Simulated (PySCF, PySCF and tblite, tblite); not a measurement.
# 2-amino-1-dimethylaminopropane (C₅H₁₄N₂): a path driven as pyramidal inversion, and NMR exchange

How fast is pyramidal inversion in 2-amino-1-dimethylaminopropane (C₅H₁₄N₂) (`C[C@H](N)CN(C)C`), and when do the exchanging lines merge?

Programs: PySCF 2.14.0 with density-fitted response routines of our own, and tblite 0.8.0. All values are computed, except where a source is named. Atoms count from 0 throughout.

## Step 1: The molecule as given

21 atoms, charge 0, multiplicity 1; geometry from: force field or distance geometry start.

Bonds of the start (Å): C0–C1 1.53, C0–H7 1.10, C0–H8 1.09, C0–H9 1.09, C1–C3 1.55, C1–H10 1.09, C1–N2 1.49, C3–H13 1.09, C3–H14 1.10, C3–N4 1.49, C5–H15 1.08, C5–H16 1.10, C5–H17 1.09, C6–H18 1.10, C6–H19 1.10, C6–H20 1.09, N2–H11 1.04, N2–H12 1.01, N4–C5 1.47, N4–C6 1.47.

## Step 2: GFN2-xTB relaxation, start minimum

What the job is given:

```
{"job": {"xc": "GFN2-xTB", "basis": "xTB", "kind": "relax"}, "charge": 0, "multiplicity": 1}
C      2.530200     0.602000    -0.625700
C      1.160200     0.737900     0.052800
N      1.344600     0.637500     1.525600
C      0.172200    -0.338500    -0.463300
N     -1.081100    -0.424500     0.340800
C     -1.835400    -1.625600    -0.043800
C     -1.917500     0.765300     0.121500
H      3.215300     1.391500    -0.279400
H      2.419300     0.702900    -1.708900
H      2.982700    -0.367300    -0.417100
H      0.761200     1.726000    -0.165500
H      0.385100     0.548900     1.911000
H      1.760400    -0.255200     1.755000
H     -0.038300    -0.173800    -1.520200
H      0.677900    -1.309500    -0.387100
H     -2.113400    -1.623300    -1.088600
H     -1.239100    -2.522600     0.163500
H     -2.744900    -1.717100     0.558300
H     -2.848300     0.681700     0.706000
H     -1.417100     1.671000     0.490100
H     -2.182900     0.909800    -0.925400
```

The run is started by

```sh
OMP_NUM_THREADS=1 python ens_run.py task.json out
```

The driver reads the study from task.json and runs its stages one after another.

Output:

```text
step      E/eV     max force
  0    -644.13276    1.387
  1    -644.19168    0.440
  2    -644.20584    0.265
  3    -644.22354    0.304
  4    -644.23551    0.291
  5    -644.24339    0.198
  6    -644.24715    0.128
  7    -644.24991    0.119
  8    -644.25189    0.133
  9    -644.25343    0.095
 10    -644.25448    0.063
 11    -644.25524    0.061
 12    -644.25587    0.059
 13    -644.25646    0.062
 14    -644.25695    0.050
 15    -644.25724    0.033
 16    -644.25739    0.031
 17    -644.25751    0.025
 18    -644.25763    0.024
 19    -644.25775    0.026
 20    -644.25788    0.027
 21    -644.25801    0.030
 22    -644.25813    0.024
 23    -644.25823    0.021
 24    -644.25830    0.017
 25    -644.25837    0.018
 26    -644.25844    0.020
 27    -644.25852    0.023
 28    -644.25859    0.023
 29    -644.25868    0.027
 30    -644.25880    0.032
 31    -644.25894    0.029
 32    -644.25909    0.034
 33    -644.25923    0.034
 34    -644.25940    0.032
 35    -644.25962    0.042
 36    -644.25985    0.036
 37    -644.26002    0.027
 38    -644.26012    0.024
 39    -644.26020    0.023
 40    -644.26028    0.025
 41    -644.26037    0.021
 42    -644.26044    0.022
 43    -644.26051    0.021
 44    -644.26059    0.023
 45    -644.26068    0.026
 46    -644.26076    0.022
 47    -644.26083    0.020
 48    -644.26091    0.021
 49    -644.26101    0.029
 50    -644.26110    0.027
 51    -644.26116    0.021
 52    -644.26121    0.018
 53    -644.26125    0.018
 54    -644.26129    0.021
 55    -644.26134    0.026
 56    -644.26141    0.026
 57    -644.26152    0.031
 58    -644.26166    0.033
 59    -644.26181    0.025
 60    -644.26190    0.020
 61    -644.26197    0.020
 62    -644.26205    0.024
 63    -644.26214    0.026
 64    -644.26221    0.017
 65    -644.26225    0.012
 66    -644.26227    0.013
 67    -644.26230    0.013
 68    -644.26233    0.013
 69    -644.26236    0.010
 70    -644.26238    0.010
 71    -644.26241    0.010
 72    -644.26243    0.009
 73    -644.26244    0.007
 74    -644.26245    0.005
 75    -644.26246    0.005
 76    -644.26246    0.005
 77    -644.26246    0.005
 78    -644.26247    0.005
 79    -644.26247    0.005
 80    -644.26248    0.006
 81    -644.26249    0.007
 82    -644.26250    0.007
 83    -644.26251    0.008
 84    -644.26252    0.008
 85    -644.26253    0.009
 86    -644.26255    0.008
 87    -644.26256    0.008
 88    -644.26257    0.005
 89    -644.26258    0.005
 90    -644.26258    0.005
 91    -644.26258    0.004
 92    -644.26258    0.004
 93    -644.26258    0.004
 94    -644.26258    0.004
 95    -644.26259    0.003
 96    -644.26259    0.003
 97    -644.26259    0.003
```

The energy fell by 0.130 eV, and the atoms moved 0.12 Å (root mean square).

## Step 3: Relaxed scan, inversion

What the job is given:

```
{"job": {"xc": "GFN2-xTB", "basis": "xTB", "coordinate": [["t", [12, 1, 11, 2], 0.3333333333333333], ["t", [1, 11, 12, 2], 0.3333333333333333], ["t", [11, 12, 1, 2], 0.3333333333333333]], "kind": "drive"}, "charge": 0, "multiplicity": 1}
C      2.497184     0.617909    -0.611346
C      1.150419     0.709598     0.099515
N      1.341739     0.525745     1.528726
C      0.160856    -0.311272    -0.498663
N     -1.073232    -0.372880     0.270098
C     -1.792218    -1.607404     0.030749
C     -1.928472     0.771518     0.028484
H      3.189578     1.329156    -0.170413
H      2.387516     0.839126    -1.669891
H      2.914912    -0.381593    -0.505604
H      0.754383     1.722853    -0.035510
H      0.431993     0.512629     1.979806
H      1.768504    -0.380633     1.698675
H     -0.026844    -0.073343    -1.560540
H      0.627943    -1.299965    -0.453599
H     -2.113764    -1.718202    -1.016992
H     -1.156630    -2.453091     0.290889
H     -2.675881    -1.631520     0.667502
H     -2.810014     0.694134     0.663693
H     -1.400404     1.686990     0.285385
H     -2.256488     0.837187    -1.021437
```

Output:

```text
point  coordinate     E/eV
  0     29.200     -644.21484
  1     20.200     -644.10795
  2     10.500     -643.99903
  3      0.600     -643.92893
  4     -9.500     -643.91646
  5    -19.900     -644.07325
  6    -28.800     -644.16040
  7    -36.800     -644.18980
```

The highest point is number 4, 6.9 kcal/mol above the first.

## Step 4: Nudged elastic band, leg 1

The job, as its differences from that of step 3:

```diff
@@ -1,2 +1,2 @@
-{"job": {"xc": "GFN2-xTB", "basis": "xTB", "coordinate": [["t", [12, 1, 11, 2], 0.3333333333333333], ["t", [1, 11, 12, 2], 0.3333333333333333], ["t", [11, 12, 1, 2], 0.3333333333333333]], "kind": "drive"}, "charge": 0, "multiplicity": 1}
+{"job": {"xc": "GFN2-xTB", "basis": "xTB", "kind": "neb"}, "charge": 0, "multiplicity": 1}
 C      2.497184     0.617909    -0.611346
```

Output:

```text
image   E - E0 / eV
  0       0.0000
  1       0.1340
  2       0.2521
  3       0.2012
  4       0.1036
  5       0.0705
  6       0.0672
```

The highest point is number 2, 5.8 kcal/mol above the first.

## Step 5: Saddle search, leg 1

What the job is given:

```
{"job": {"xc": "GFN2-xTB", "basis": "xTB", "kind": "saddle"}, "charge": 0, "multiplicity": 1}
C      2.460214     0.581077    -0.561557
C      1.113502     0.626049     0.162584
N      1.237360     0.234318     1.562965
C      0.113990    -0.325260    -0.525581
N     -1.140003    -0.398417     0.198249
C     -1.848522    -1.634590    -0.041076
C     -1.991235     0.745528    -0.030475
H      3.159138     1.281985    -0.107491
H      2.345493     0.841400    -1.610790
H      2.881766    -0.420656    -0.498206
H      0.720661     1.648133     0.097066
H      1.020761     0.992984     2.192675
H      2.167826    -0.103041     1.770759
H     -0.029728    -0.006828    -1.575049
H      0.556684    -1.322786    -0.529365
H     -2.181746    -1.749512    -1.086567
H     -1.203152    -2.473238     0.214278
H     -2.725678    -1.668007     0.604419
H     -2.866503     0.669877     0.613643
H     -1.458246     1.657805     0.227149
H     -2.332584     0.823181    -1.077627
```

Output:

```text
step      E/eV     max force
  0    -644.01045   0.0305
  1    -644.01657   0.1223
  2    -644.01167   0.0205
  3    -644.01594   0.0308
  4    -644.01936   0.0287
  5    -644.02222   0.0930
  6    -644.02080   0.0094
  7    -644.02249   0.0171
  8    -644.02367   0.0171
  9    -644.02482   0.0260
 10    -644.02591   0.0158
 11    -644.02719   0.0197
 12    -644.02805   0.0316
 13    -644.02866   0.0340
 14    -644.02893   0.0121
 15    -644.02899   0.0203
 16    -644.02903   0.0014
lowest wavenumbers (cm-1): -274.7 36.7 68.3 176.4 214.6 230.3
```

Point group C1; 1 imaginary mode, 275i cm⁻¹, carried by H12, H11. It was not shown to link both ends.

## Step 6: Saddle search, leg 1

What the job is given:

```
{"job": {"xc": "GFN2-xTB", "basis": "xTB", "kind": "saddle"}, "charge": 0, "multiplicity": 1}
C      2.472309     0.582562    -0.591374
C      1.131635     0.647906     0.140836
N      1.307507     0.338534     1.528949
C      0.126603    -0.325068    -0.523432
N     -1.122062    -0.389752     0.214781
C     -1.839286    -1.623409    -0.021350
C     -1.969808     0.757202    -0.020268
H      3.170004     1.294776    -0.155225
H      2.350710     0.818092    -1.646087
H      2.894258    -0.417150    -0.503325
H      0.734818     1.668625     0.042088
H      0.742737     0.789046     2.216067
H      2.138515    -0.125580     1.828360
H     -0.030897    -0.024431    -1.575758
H      0.569354    -1.323228    -0.514257
H     -2.165299    -1.741902    -1.068460
H     -1.200961    -2.465107     0.243349
H     -2.721646    -1.648460     0.618367
H     -2.849736     0.685227     0.618437
H     -1.435198     1.668590     0.237693
H     -2.303558     0.833530    -1.069390
```

Output:

```text
step      E/eV     max force
  0    -643.91646   0.1652
  1    -643.92801   0.2412
  2    -643.95249   0.3330
  3    -643.97675   0.7991
  4    -643.96620   0.4968
  5    -643.97569   0.6052
  6    -643.99032   0.5122
  7    -644.00668   0.4264
  8    -644.02144   0.2134
  9    -644.02152   0.3756
 10    -644.02262   0.1782
 11    -644.02487   0.0269
 12    -644.02617   0.0309
 13    -644.02726   0.0260
 14    -644.02817   0.0515
 15    -644.02783   0.0084
 16    -644.02838   0.0099
 17    -644.02874   0.0137
 18    -644.02896   0.0149
 19    -644.02902   0.0047
 20    -644.02903   0.0062
 21    -644.02903   0.0000
lowest wavenumbers (cm-1): -274.9 36.5 68.2 176.3 214.2 230.2
```

Point group C1; 1 imaginary mode, 275i cm⁻¹, carried by H12, H11. It was not shown to link both ends.

## Step 7: Shieldings, start: PBE/pcSseg-1 in dichloromethane

What the job is given:

```
{"job": {"kind": "nmr", "xc": "PBE", "basis": "pcSseg-1", "solvent": "dichloromethane", "pop": false}, "charge": 0, "multiplicity": 1}
C      2.497184     0.617909    -0.611346
C      1.150419     0.709598     0.099515
N      1.341739     0.525745     1.528726
C      0.160856    -0.311272    -0.498663
N     -1.073232    -0.372880     0.270098
C     -1.792218    -1.607404     0.030749
C     -1.928472     0.771518     0.028484
H      3.189578     1.329156    -0.170413
H      2.387516     0.839126    -1.669891
H      2.914912    -0.381593    -0.505604
H      0.754383     1.722853    -0.035510
H      0.431993     0.512629     1.979806
H      1.768504    -0.380633     1.698675
H     -0.026844    -0.073343    -1.560540
H      0.627943    -1.299965    -0.453599
H     -2.113764    -1.718202    -1.016992
H     -1.156630    -2.453091     0.290889
H     -2.675881    -1.631520     0.667502
H     -2.810014     0.694134     0.663693
H     -1.400404     1.686990     0.285385
H     -2.256488     0.837187    -1.021437
```

Output:

```text
coarse grid: 16240 points
cycle   1  E = -307.8289056826  dE =  4.006e-01  |g| = 6.628e-01  |ddm| = 3.840e+00
cycle   2  E = -307.6814791335  dE =  1.474e-01  |g| = 1.015e+00  |ddm| = 1.756e+00
cycle   3  E = -307.9438591656  dE = -2.624e-01  |g| = 9.934e-02  |ddm| = 1.143e+00
cycle   4  E = -307.9454877581  dE = -1.629e-03  |g| = 4.624e-02  |ddm| = 1.094e-01
cycle   5  E = -307.9459078104  dE = -4.201e-04  |g| = 7.283e-03  |ddm| = 4.180e-02
cycle   6  E = -307.9459139371  dE = -6.127e-06  |g| = 4.705e-03  |ddm| = 1.118e-02
cycle   7  E = -307.9459188717  dE = -4.935e-06  |g| = 4.469e-04  |ddm| = 4.621e-03
final grid: 153232 points
cycle   8  E = -307.9989727504  dE = -5.267e-05  |g| = 1.686e-02  |ddm| = 4.719e-02
cycle   9  E = -307.9988777823  dE =  9.497e-05  |g| = 2.549e-02  |ddm| = 3.991e-02
cycle  10  E = -307.9990452504  dE = -1.675e-04  |g| = 1.659e-03  |ddm| = 2.540e-02
cycle  11  E = -307.9990457739  dE = -5.235e-07  |g| = 4.841e-04  |ddm| = 1.748e-03
cycle  12  E = -307.9990458189  dE = -4.499e-08  |g| = 8.106e-05  |ddm| = 4.615e-04
cycle  13  E = -307.9990458201  dE = -1.159e-09  |g| = 3.995e-05  |ddm| = 1.124e-04
cycle  14  E = -307.9990458205  dE = -3.614e-10  |g| = 4.725e-06  |ddm| = 3.746e-05
converged SCF energy = -307.9990458205

GIAO shielding tensors (ppm)
atom      isotropic    diamagn.    paramagn.     s11        s22        s33       span
  0 C      160.346     246.524     -86.178    145.714    148.026    187.298     41.584
  1 C      132.025     246.760    -114.735    113.980    129.446    152.649     38.669
  2 N      215.907     319.513    -103.606    176.512    222.882    248.328     71.816
  3 C      107.018     251.126    -144.108     80.551     96.968    143.536     62.985
  4 N      215.576     322.532    -106.956    181.938    219.865    244.925     62.988
  5 C      131.099     246.998    -115.899    101.332    109.272    182.694     81.362
  6 C      137.900     248.999    -111.099    104.277    126.830    182.593     78.316
  7 H       30.238      28.366       1.872     26.261     27.540     36.915     10.653
  8 H       30.492      29.808       0.684     26.078     28.419     36.980     10.902
  9 H       31.029      30.592       0.437     27.582     29.443     36.063      8.480
 10 H       28.681      33.092      -4.411     25.488     27.773     32.783      7.295
 11 H       29.444      34.828      -5.384     21.287     29.024     38.021     16.734
 12 H       31.877      34.178      -2.300     26.722     28.530     40.379     13.657
 13 H       29.549      34.297      -4.748     26.053     30.497     32.097      6.044
 14 H       29.826      35.306      -5.480     25.142     30.165     34.171      9.029
 15 H       29.460      29.882      -0.422     25.960     26.887     35.532      9.572
 16 H       29.073      31.091      -2.018     24.681     26.974     35.563     10.882
 17 H       29.031      29.905      -0.874     25.012     26.155     35.925     10.913
 18 H       29.268      30.647      -1.379     25.181     26.648     35.975     10.794
 19 H       28.843      32.513      -3.670     23.694     28.240     34.595     10.901
 20 H       30.104      30.910      -0.806     26.765     27.463     36.084      9.319
```

Run time: 24 s. Hardware: 1 thread of Arm Neoverse V1, shared host; peak memory 0.88 GiB.

In short: HOMO -4.82 eV, LUMO 0.69 eV; dipole 2.14 D.

## Step 8: Shieldings, saddle of leg 1: PBE/pcSseg-1 in dichloromethane

What the job is given:

```
{"job": {"kind": "nmr", "xc": "PBE", "basis": "pcSseg-1", "solvent": "dichloromethane", "pop": false}, "charge": 0, "multiplicity": 1}
C      2.343604     0.791990    -0.586301
C      1.123666     0.544474     0.301334
N      1.498699    -0.077258     1.571188
C      0.123442    -0.385573    -0.413097
N     -1.193441    -0.322014     0.198357
C     -1.912512    -1.572928     0.099893
C     -1.982310     0.771549    -0.323333
H      3.060709     1.434609    -0.077604
H      2.051766     1.275029    -1.515653
H      2.828337    -0.153130    -0.823759
H      0.627051     1.503720     0.490135
H      1.244960     0.495831     2.363310
H      2.493596    -0.258569     1.610502
H      0.080888    -0.135702    -1.487237
H      0.505193    -1.402454    -0.312869
H     -2.122056    -1.869441    -0.941486
H     -1.330205    -2.357649     0.579051
H     -2.861717    -1.477312     0.626318
H     -2.909562     0.846229     0.243658
H     -1.436426     1.706355    -0.211998
H     -2.233683     0.642244    -1.390409
```

Output:

```text
coarse grid: 16240 points
cycle   1  E = -307.8177135864  dE =  4.029e-01  |g| = 6.722e-01  |ddm| = 3.840e+00
cycle   2  E = -307.6571130003  dE =  1.606e-01  |g| = 1.046e+00  |ddm| = 1.949e+00
cycle   3  E = -307.9356081742  dE = -2.785e-01  |g| = 1.091e-01  |ddm| = 1.296e+00
cycle   4  E = -307.9376512977  dE = -2.043e-03  |g| = 4.729e-02  |ddm| = 1.190e-01
cycle   5  E = -307.9380938137  dE = -4.425e-04  |g| = 7.243e-03  |ddm| = 4.347e-02
cycle   6  E = -307.9381003041  dE = -6.490e-06  |g| = 4.496e-03  |ddm| = 1.114e-02
cycle   7  E = -307.9381047863  dE = -4.482e-06  |g| = 5.404e-04  |ddm| = 4.597e-03
final grid: 153232 points
cycle   8  E = -307.9914752060  dE = -5.326e-05  |g| = 1.696e-02  |ddm| = 4.986e-02
cycle   9  E = -307.9913769565  dE =  9.825e-05  |g| = 2.583e-02  |ddm| = 4.126e-02
cycle  10  E = -307.9915485431  dE = -1.716e-04  |g| = 1.850e-03  |ddm| = 2.649e-02
cycle  11  E = -307.9915492020  dE = -6.589e-07  |g| = 4.765e-04  |ddm| = 1.899e-03
cycle  12  E = -307.9915492463  dE = -4.420e-08  |g| = 7.299e-05  |ddm| = 4.481e-04
cycle  13  E = -307.9915492471  dE = -8.612e-10  |g| = 4.073e-05  |ddm| = 1.097e-04
cycle  14  E = -307.9915492475  dE = -3.780e-10  |g| = 4.837e-06  |ddm| = 3.958e-05
converged SCF energy = -307.9915492475

GIAO shielding tensors (ppm)
atom      isotropic    diamagn.    paramagn.     s11        s22        s33       span
  0 C      158.985     248.122     -89.137    132.545    159.528    184.882     52.337
  1 C      131.728     244.625    -112.897    114.635    134.467    146.081     31.446
  2 N      217.765     313.231     -95.466    168.098    210.143    275.054    106.956
  3 C      103.373     249.727    -146.354     81.525     93.594    134.999     53.474
  4 N      217.204     322.311    -105.106    181.139    217.891    252.583     71.444
  5 C      131.061     246.599    -115.538    101.160    110.013    182.009     80.849
  6 C      136.795     248.272    -111.477    103.182    125.555    181.647     78.465
  7 H       30.538      29.352       1.186     26.765     28.008     36.843     10.078
  8 H       30.493      30.543      -0.049     25.662     28.830     36.988     11.327
  9 H       30.666      30.909      -0.243     27.538     29.127     35.335      7.797
 10 H       28.581      33.507      -4.926     25.533     28.333     31.876      6.343
 11 H       29.785      31.437      -1.652     22.817     26.912     39.625     16.807
 12 H       31.149      31.393      -0.244     24.667     28.776     40.005     15.338
 13 H       29.595      34.375      -4.780     25.808     30.907     32.069      6.262
 14 H       29.504      34.398      -4.893     25.728     29.595     33.190      7.463
 15 H       29.480      29.586      -0.106     26.145     26.818     35.477      9.332
 16 H       28.934      30.600      -1.666     24.343     27.201     35.256     10.913
 17 H       29.091      29.551      -0.460     25.144     26.128     36.000     10.857
 18 H       29.281      30.345      -1.065     25.016     26.757     36.068     11.053
 19 H       28.980      32.283      -3.303     24.142     28.174     34.624     10.482
 20 H       30.067      30.554      -0.487     26.907     27.517     35.776      8.869
```

It took 23 s on 1 thread of Arm Neoverse V1, shared host; peak memory 0.81 GiB.

This run: HOMO -4.58 eV, LUMO 0.72 eV; dipole 1.53 D.

[end of part 1 of 2]
